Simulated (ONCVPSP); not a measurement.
# Te: generating and testing an ONCV potential

Task: generate the file, and judge it by its errors in other configurations, its logarithmic derivatives, its ghosts and its cutoff.

Program: ONCVPSP 4.0.1. Reference atom: PBE, scalar-relativistic, spherical and spin-unpolarised. All values are calculated.

## Step 1: The design

The settings as typed:

- element: tellurium (Te, Z = 52)
- type: optimised norm-conserving Vanderbilt (ONCV)
- frozen core: [Ar] 3d10
- valence charge: 24
- reference configuration: 4s2 4p6 4d10 5s2 5p3.75 (charge +0.25)
- partial waves: 4s+5s: rc 1.20 bohr, ncon 4, nbas 8, qcut 7.5 1/bohr, 2 projectors; 4p+5p: rc 1.20 bohr, ncon 3, nbas 6, qcut 9.6 1/bohr, 2 projectors; 4d: rc 1.30 bohr, ncon 4, nbas 9, qcut 11.8 1/bohr, 2 projectors, debl 1.3 Ha
- local potential: polynomial inside 0.80 bohr (lpopt 5, dvloc0 4 Ha)
- core correction: Teter function, fcfact 5.25, rcfact 1.2

The nodes and maxima of the atom's own shells, from an earlier all-electron run, set the scale for the radii.

All-electron outer shells of the reference configuration (PBE, scalar-relativistic, ld1.x):

| shell | level (eV) | outermost node (bohr) | outermost maximum (bohr) |
| --- | --- | --- | --- |
| 3p | -806.04 | 0.13 | 0.29 |
| 3d | -562.18 | – | 0.24 |
| 4s | -166.51 | 0.38 | 0.70 |
| 4p | -116.53 | 0.38 | 0.74 |
| 4d | -43.77 | 0.36 | 0.81 |
| 5s | -17.08 | 0.91 | 1.80 |
| 5p | -7.79 | 1.00 | 2.17 |

## Step 2: Generation

Input file Te.dat:

```
# ATOM AND REFERENCE CONFIGURATION
# atsym  z   nc   nv     iexc    psfile
  Te 52.00    6    5        4      upf
#
#   n    l    f
    1    0    2.00
    2    0    2.00
    2    1    6.00
    3    0    2.00
    3    1    6.00
    3    2   10.00
    4    0    2.00
    4    1    6.00
    4    2   10.00
    5    0    2.00
    5    1    3.75
#
# PSEUDOPOTENTIAL AND OPTIMIZATION
# lmax
    2
#
#   l,   rc,      ep,       ncon, nbas, qcut
    0    1.20    0.00    4    8    7.50
    1    1.20    0.00    3    6    9.60
    2    1.30    0.00    4    9   11.80
#
# LOCAL POTENTIAL
# lloc, lpopt,  rc(5),   dvloc0
    4    5    0.80    4.00
#
# VANDERBILT-KLEINMAN-BYLANDER PROJECTORs
# l, nproj, debl
    0    2    0.50
    1    2    0.30
    2    2    1.30
#
# MODEL CORE CHARGE
# icmod, fcfact, rcfact
    3    5.25    1.20
#
# LOG DERIVATIVE ANALYSIS
# epsh1, epsh2, depsh
   -8.00    5.00    0.04
#
# OUTPUT GRID
# rlmax, drl
    6.00    0.01
#
# TEST CONFIGURATIONS
# ncnf
    4
# nvcnf
#   n    l    f
    5
    4    0    2.00
    4    1    6.00
    4    2   10.00
    5    0    2.00
    5    1    4.00
#
    5
    4    0    2.00
    4    1    6.00
    4    2   10.00
    5    0    2.00
    5    1    3.00
#
    5
    4    0    2.00
    4    1    6.00
    4    2   10.00
    5    0    2.00
    5    1    2.00
#
    5
    4    0    2.00
    4    1    6.00
    4    2   10.00
    5    0    1.00
    5    1    4.00
#
```

The run is started by

```bash
$ oncvpsp.x < Te.dat > Te.out
```

What the program wrote to Te.out (without the consistency checks and plot data):

```text
ONCVPSP  (Optimized Norm-Conservinng Vanderbilt PSeudopotential)
scalar-relativistic version 4.0.1

#   n    l    f        energy (Ha)
    1    0    2.00    -1.1624340E+03
    2    0    2.00    -1.7832494E+02
    2    1    6.00    -1.6008447E+02
    3    0    2.00    -3.5549938E+01
    3    1    6.00    -2.9621314E+01
    3    2   10.00    -2.0659656E+01
    4    0    2.00    -6.1190403E+00
    4    1    6.00    -4.2823354E+00
    4    2   10.00    -1.6084437E+00
    5    0    2.00    -6.2788188E-01
    5    1    3.75    -2.8610265E-01

Reference configufation results
  iterations    25
  all-electron total energy (Ha)   -6.79441854D+03

Begin loop to  construct optimized pseudo wave functions
and semi-local pseudopoentials for all angular momenta

Calculating optimized projector #   1

 for l=   0

    Fraction of norm inside rc  0.941974
    Optimizing pswf for qcut=   7.49 a_B^-1,  ecut=  28.03 Ha
    Residual kinetic energy error=  1.79D-03 Ha

    Energy error per electron        Cutoff
         Ha          eV             Ha
         0.01000     0.27211       21.57
         0.00100     0.02721       42.47
         0.00010     0.00272      119.47
         0.00001     0.00027      163.31

Calculating optimized projector #   2

 for l=   0

    Fraction of norm inside rc  0.077902
    Optimizing pswf for qcut=   7.49 a_B^-1,  ecut=  28.03 Ha
    Residual kinetic energy error=  1.80D-03 Ha

    Energy error per electron        Cutoff
         Ha          eV             Ha
         0.01000     0.27211       20.61
         0.00100     0.02721       31.23
         0.00010     0.00272      119.62
         0.00001     0.00027      157.94

Calculating optimized projector #   1

 for l=   1

    Fraction of norm inside rc  0.900094
    Optimizing pswf for qcut=   9.61 a_B^-1,  ecut=  46.19 Ha
    Residual kinetic energy error=  1.52D-05 Ha

    Energy error per electron        Cutoff
         Ha          eV             Ha
         0.01000     0.27211       21.25
         0.00100     0.02721       25.69
         0.00010     0.00272       31.13
         0.00001     0.00027       75.89

Calculating optimized projector #   2

 for l=   1

    Fraction of norm inside rc  0.041886
    Optimizing pswf for qcut=   9.61 a_B^-1,  ecut=  46.19 Ha
    Residual kinetic energy error=  1.24D-05 Ha

    Energy error per electron        Cutoff
         Ha          eV             Ha
         0.01000     0.27211       17.38
         0.00100     0.02721       22.52
         0.00010     0.00272       30.90
         0.00001     0.00027       47.98

WARNING wellstate: negative energy specified for n= 5 l=  2
WARNING scattering state with energy  0.25000000
WARNING will be used for the first projector

   Wellstate for l =  2  n =  5
     eigenvalue =   0.2500
     asymptotic potential =   0.7500
     half-point radius =  4.4805

Calculating optimized projector #   1

 for l=   2

    Fraction of norm inside rc  0.820589
    Optimizing pswf for qcut=  11.79 a_B^-1,  ecut=  69.53 Ha
    Residual kinetic energy error=  6.60D-07 Ha

    Energy error per electron        Cutoff
         Ha          eV             Ha
         0.01000     0.27211       39.92
         0.00100     0.02721       49.30
         0.00010     0.00272       56.74
         0.00001     0.00027       62.92

Calculating optimized projector #   2

 for l=   2

    Fraction of norm inside rc  0.040710
    Optimizing pswf for qcut=  11.79 a_B^-1,  ecut=  69.53 Ha
    Residual kinetic energy error=  1.46D-07 Ha

    Energy error per electron        Cutoff
         Ha          eV             Ha
         0.01000     0.27211       30.08
         0.00100     0.02721       41.68
         0.00010     0.00272       51.28
         0.00001     0.00027       58.85

Construct Vanderbilt / Kleinmman-Bylander projectors

B matrix Hermiticity error, ll=   0
   1   2    1.2909E-03

  Orthonormal projector coefficients  2.2559E+01  4.4656E+00

B matrix Hermiticity error, ll=   1
   1   2    6.7649E-04

  Orthonormal projector coefficients  1.3879E+01  2.2460E+00

B matrix Hermiticity error, ll=   2
   1   2    2.3199E-04

  Orthonormal projector coefficients  6.4319E+00  1.1508E+00

Model core correction analysis
  based on d2Exc/dn_idn_j

d2excae - all-electron derivatives

   -3.657087D-02   -3.356242D-02   -2.640690D-02   -3.040511D-03
   -1.771836D-03
   -3.356252D-02   -3.187157D-02   -2.641407D-02   -3.471076D-03
   -1.829497D-03
   -2.640707D-02   -2.641415D-02   -2.491066D-02   -6.442012D-03
   -3.181666D-03
   -3.040459D-03   -3.470955D-03   -6.441735D-03   -2.508757D-02
   -2.058892D-02
   -1.771845D-03   -1.829475D-03   -3.181556D-03   -2.058853D-02
   -2.187531D-02

d2excps - pseudofunction derivatives with no core correction

   -4.885730D-02   -3.701971D-02   -2.722317D-02   -5.045068D-03
   -2.255845D-03
   -3.702103D-02   -3.491897D-02   -2.853978D-02   -4.001162D-03
   -2.159729D-03
   -2.722348D-02   -2.853987D-02   -2.681295D-02   -6.479693D-03
   -3.336791D-03
   -5.045978D-03   -4.001062D-03   -6.479419D-03   -2.536177D-02
   -2.064134D-02
   -2.256006D-03   -2.159719D-03   -3.336683D-03   -2.064094D-02
   -2.190338D-02

rms 2nd derivative error    2.881442E-03

rmatch, rhocmatch    0.5022   56.7222

Teter function model core charge with specified parameters

d2excps - pseudofunction derivatives with core correction

   -3.400418D-02   -3.188701D-02   -2.553584D-02   -2.974137D-03
   -1.747439D-03
   -3.188700D-02   -3.200132D-02   -2.739867D-02   -3.324190D-03
   -1.870357D-03
   -2.553587D-02   -2.739872D-02   -2.637762D-02   -6.250155D-03
   -3.213550D-03
   -2.974072D-03   -3.324067D-03   -6.249878D-03   -2.507462D-02
   -2.057671D-02
   -1.747439D-03   -1.870335D-03   -3.213441D-03   -2.057631D-02
   -2.187657D-02

rms 2nd derivative error    8.475890E-04

Pseudoatom total energy -268.735210

Diagnostic tests using Vanderbilt-Kleinman-Bylander pseudopotentials
  1 or more projectors used as specified by nproj input data

   l    rcore       rmatch      e in        delta e   norm test  slope test

   0   1.2028316   1.2393522  -6.1190403   0.0000051   1.0003013   1.0002865
   0   1.2028316   1.2393522  -0.6278819   0.0000238   1.0000927   1.0000767

   1   1.2028316   1.2393522  -4.2823354   0.0000200   1.0002791   1.0002994
   1   1.2028316   1.2393522  -0.2861026   0.0000225   1.0001221   1.0000982

   2   1.3001055   1.3395795  -1.6084437   0.0000166   1.0001959   1.0002388
   2   1.3001055   1.3395795   0.2500000   0.0000769   1.0004225   1.0004225

 Testing for bound ghosts
   n   l    E NL Schr. Eq   E Basis Diag.   E Cutoff

   1   0       -6.119035       -6.119033    182.80
   2   0       -0.627858       -0.557701    182.80

   2   1       -4.282315       -4.282332    107.88
   3   1       -0.286080       -0.117235    107.88

   3   2       -1.608427       -1.608263    262.72

 Testing for highly-localized positive-energy ghosts
       l    <radius>/rc     E Basis Diag.   E Cutoff

       0        0.535060        6.676269    182.80  WARNING - GHOST(+)

Test configuration 0

   n   l     f        eae           eps        diff
   1   0  2.0000-1162.43395125
   2   0  2.0000 -178.32494445
   2   1  6.0000 -160.08446764
   3   0  2.0000  -35.54993818
   3   1  6.0000  -29.62131413
   3   2 10.0000  -20.65965560
   4   0  2.0000   -6.11904027   -6.11903522    5.05D-06
   4   1  6.0000   -4.28233542   -4.28231545    2.00D-05
   4   2 10.0000   -1.60844366   -1.60842702    1.66D-05
   5   0  2.0000   -0.62788188   -0.62785807    2.38D-05
   5   1  3.7500   -0.28610265   -0.28608017    2.25D-05

    Total energies and differences
      AE_ref= -6.79441854D+03  AE_tst= -6.79441854D+03  dif=  0.00D+00
      PS_ref= -2.68735210D+02  PS_tst= -2.68735210D+02  dif=  3.41D-13
      PSP excitation error= -3.41D-13

Test configuration 1

   n   l     f        eae           eps        diff
   1   0  2.0000-1162.35542702
   2   0  2.0000 -178.24669001
   2   1  6.0000 -160.00617970
   3   0  2.0000  -35.47180848
   3   1  6.0000  -29.54318162
   3   2 10.0000  -20.58152409
   4   0  2.0000   -6.04114043   -6.04112465    1.58D-05
   4   1  6.0000   -4.20445660   -4.20443376    2.28D-05
   4   2 10.0000   -1.53071796   -1.53070534    1.26D-05
   5   0  2.0000   -0.55523108   -0.55520935    2.17D-05
   5   1  4.0000   -0.21877984   -0.21875989    2.00D-05

    Total energies and differences
      AE_ref= -6.79441854D+03  AE_tst= -6.79448158D+03  dif= -6.30D-02
      PS_ref= -2.68735210D+02  PS_tst= -2.68798258D+02  dif= -6.30D-02
      PSP excitation error=  1.09D-05

Test configuration 2

   n   l     f        eae           eps        diff
   1   0  2.0000-1162.69189848
   2   0  2.0000 -178.58157394
   2   1  6.0000 -160.34125294
   3   0  2.0000  -35.80595409
   3   1  6.0000  -29.87734254
   3   2 10.0000  -20.91568308
   4   0  2.0000   -6.37386034   -6.37395506   -9.47D-05
   4   1  6.0000   -4.53702394   -4.53703478   -1.08D-05
   4   2 10.0000   -1.86233163   -1.86229686    3.48D-05
   5   0  2.0000   -0.86152193   -0.86149725    2.47D-05
   5   1  3.0000   -0.50283714   -0.50280783    2.93D-05

    Total energies and differences
      AE_ref= -6.79441854D+03  AE_tst= -6.79412405D+03  dif=  2.94D-01
      PS_ref= -2.68735210D+02  PS_tst= -2.68440659D+02  dif=  2.95D-01
      PSP excitation error= -5.69D-05

Test configuration 3

   n   l     f        eae           eps        diff
   1   0  2.0000-1163.08063762
   2   0  2.0000 -178.96723614
   2   1  6.0000 -160.72726474
   3   0  2.0000  -36.19016583
   3   1  6.0000  -30.26158127
   3   2 10.0000  -21.29992836
   4   0  2.0000   -6.75512185   -6.75553955   -4.18D-04
   4   1  6.0000   -4.91791573   -4.91803034   -1.15D-04
   4   2 10.0000   -2.24124864   -2.24117419    7.45D-05
   5   0  2.0000   -1.20225398   -1.20224700    6.98D-06
   5   1  2.0000   -0.81967105   -0.81963677    3.43D-05

    Total energies and differences
      AE_ref= -6.79441854D+03  AE_tst= -6.79346532D+03  dif=  9.53D-01
      PS_ref= -2.68735210D+02  PS_tst= -2.67781785D+02  dif=  9.53D-01
      PSP excitation error= -1.98D-04

Test configuration 4

   n   l     f        eae           eps        diff
   1   0  2.0000-1162.74540939
   2   0  2.0000 -178.63425212
   2   1  6.0000 -160.39373646
   3   0  2.0000  -35.85937825
   3   1  6.0000  -29.93072976
   3   2 10.0000  -20.96902423
   4   0  2.0000   -6.42661614   -6.42805032   -1.43D-03
   4   1  6.0000   -4.58935865   -4.58980054   -4.42D-04
   4   2 10.0000   -1.91245868   -1.91237758    8.11D-05
   5   0  1.0000   -0.89020823   -0.89032515   -1.17D-04
   5   1  4.0000   -0.52548160   -0.52547197    9.62D-06

    Total energies and differences
      AE_ref= -6.79441854D+03  AE_tst= -6.79376234D+03  dif=  6.56D-01
      PS_ref= -2.68735210D+02  PS_tst= -2.68078859D+02  dif=  6.56D-01
      PSP excitation error= -1.45D-04
```

Wall time 6.3 s (1 thread of Intel Xeon Platinum 8259CL at 2.50GHz, shared host).

The projector energies used in the d channel were -1.608, 0.250 Ha; the program set a typed value aside.

All-electron and pseudo partial waves u(r) = r·R(r), from the program's wave files:

```
r (bohr)    4s AE   4s PS
   0.065   0.4455  0.1595
   0.130   0.1041  0.3165
   0.195  -0.5937  0.4690
   0.260  -0.7495  0.6159
   0.325  -0.4357  0.7551
   0.390   0.0697  0.8830
   0.455   0.5644  0.9942
   0.520   0.9500  1.0828
   0.585   1.1991  1.1442
   0.650   1.3228  1.1769
   0.715   1.3471  1.1813
   0.780   1.3010  1.1588
   0.845   1.2105  1.1108
   0.910   1.0955  1.0386
   0.975   0.9709  0.9458
   1.040   0.8467  0.8390
   1.105   0.7289  0.7276
   1.170   0.6210  0.6208
   1.235   0.5247  0.5245
   1.300   0.4401  0.4400
   1.365   0.3671  0.3670
   1.430   0.3047  0.3046
   1.495   0.2519  0.2518
   1.560   0.2075  0.2074
   1.625   0.1704  0.1703
   1.690   0.1395  0.1395
```

Densities times 4π (e/bohr³); a dash where the program caps the true core:

```
r (bohr)  pseudo valence  true core  model core
   0.065           14.88          –         287
   0.195           22.63          –       213.1
   0.325           37.46          –       115.5
   0.455           51.56      108.8       43.68
   0.585           54.99       17.5       10.52
   0.715           46.41      2.596       1.285
   0.845           32.49      0.374     0.02913
   0.975           19.95    0.05429    0.005583
   1.105           11.49   0.008028    0.001955
   1.235           6.651   0.001207   6.649e-05
   1.365           4.065  0.0001844   0.0002241
   1.495           2.678  2.898e-05   1.964e-06
   1.625           1.899  4.564e-06   2.951e-05
```

## Step 3: The configuration tests of the same run

The tests as a table, with energies relative to 4s2 4p6 4d10 5s2 5p3.75.

```tsv
valence configuration	charge	ΔE all-electron (eV)	error AE − PS (meV)
4s2 4p6 4d10 5s2 5p4	0	-1.715	+0.3
4s2 4p6 4d10 5s2 5p3	+1	8.014	-1.5
4s2 4p6 4d10 5s2 5p2	+2	25.939	-5.4
4s2 4p6 4d10 5s1 5p4	+1	17.856	-3.9
```

## Step 4: Does it scatter like the atom?

Taken from the files of the generation run. The phase is arctan(r·R′/R) of the radial function R, unwrapped, with energies in Ha. A pole is an energy at which the radial function vanishes at the test radius. The pseudo phase is shifted by a multiple of π to meet the all-electron one at the reference energy. Levels narrower than the energy grid can be missing from the poles. The last column is the largest difference on the grid between −0.5 and +0.5 Ha.

| channel | radius (bohr) | reference (Ha) | poles AE | poles PS | window around the reference with phases within 0.05 rad (Ha) | largest difference near zero (rad) |
| --- | --- | --- | --- | --- | --- | --- |
| s | 1.22 | -0.63 | -5.16 | -5.16 | the whole range | 0.000 |
| p | 1.22 | -0.29 | -2.98 | -2.98 | the whole range | 0.000 |
| d | 1.32 | -1.61 | -0.29 | -0.29 | the whole range | 0.000 |

Phases (rad) along the scan:

```
E (Ha)    s AE    s PS    d AE    d PS
 -7.96   0.774   0.773   1.300   1.300
 -7.24  -0.067  -0.068   1.276   1.276
 -6.52  -1.107  -1.107   1.245   1.245
 -5.80  -1.443  -1.443   1.203   1.203
 -5.08  -1.583  -1.583   1.141   1.141
 -4.36  -1.666  -1.666   1.036   1.036
 -3.64  -1.729  -1.729   0.825   0.825
 -2.92  -1.785  -1.785   0.267   0.267
 -2.20  -1.843  -1.844  -0.764  -0.764
 -1.48  -1.912  -1.912  -1.281  -1.281
 -0.76  -2.000  -2.000  -1.489  -1.489
 -0.04  -2.126  -2.126  -1.606  -1.606
  0.68  -2.325  -2.326  -1.693  -1.693
  1.40  -2.663  -2.669  -1.776  -1.776
  2.12  -3.182  -3.200  -1.871  -1.871
  2.84  -3.703  -3.731  -2.004  -2.004
  3.56  -4.041  -4.073  -2.231  -2.231
  4.28  -4.239  -4.275  -2.688  -2.689
  5.00  -4.361  -4.406  -3.436  -3.437
```

## Step 5: Plane-wave cutoff and ghosts

From the same output: the cutoffs (Ha) at which the residual kinetic energy of the hardest occupied pseudo-wave falls to 1 and 0.1 mHa per electron are 49 Ha and 120 Ha.

The program's own ghost test: no bound ghost flagged; GHOST(+) flagged for s at 181.7 eV.

Cutoff (Ha) at which the first wave of each channel reaches a given error (Ha per electron):

```
  error      s     p     d
1.0e-02   21.6  21.3  39.9
3.2e-03   25.8  23.6  44.9
1.0e-03   42.5  25.7  49.3
3.2e-04  104.0  27.7  53.3
1.0e-04  119.5  31.1  56.7
3.2e-05  130.4  41.5  60.2
1.0e-05  163.3  75.9  62.9
```

## Step 6: Summary of results

```
                                                quantity                               value
  cutoffs for 1 and 0.1 mHa per electron, occupied waves                    49 Ha and 120 Ha
                                            bound ghosts                          none found
                                          GHOST(+) flags                         s at 182 eV
                            largest test error (AE − PS)  -5.4 meV, for 4s2 4p6 4d10 5s2 5p2
largest phase difference near zero energy, channels read                           0.000 rad
 rms error of d²Exc/dn², without and with the model core                   2.88 and 0.85 mHa
                 projector energies reset by the program                 d: -1.608, 0.250 Ha
```

What this shows: The worst unpolarised test, 4s2 4p6 4d10 5s2 5p2, is off by 5.4 meV on 25.9 eV; by total energies transferability rates as good. By its cutoff, 49 Ha for the looser tolerance, it is hard. At the looser tolerance the 4d wave is the slowest; 4s needs 42 Ha. No bound ghost shows below the valence levels. Near zero energy the phases of the channels with partial waves agree within 0.001 rad. The program also flags highly localised states, GHOST(+) (s).
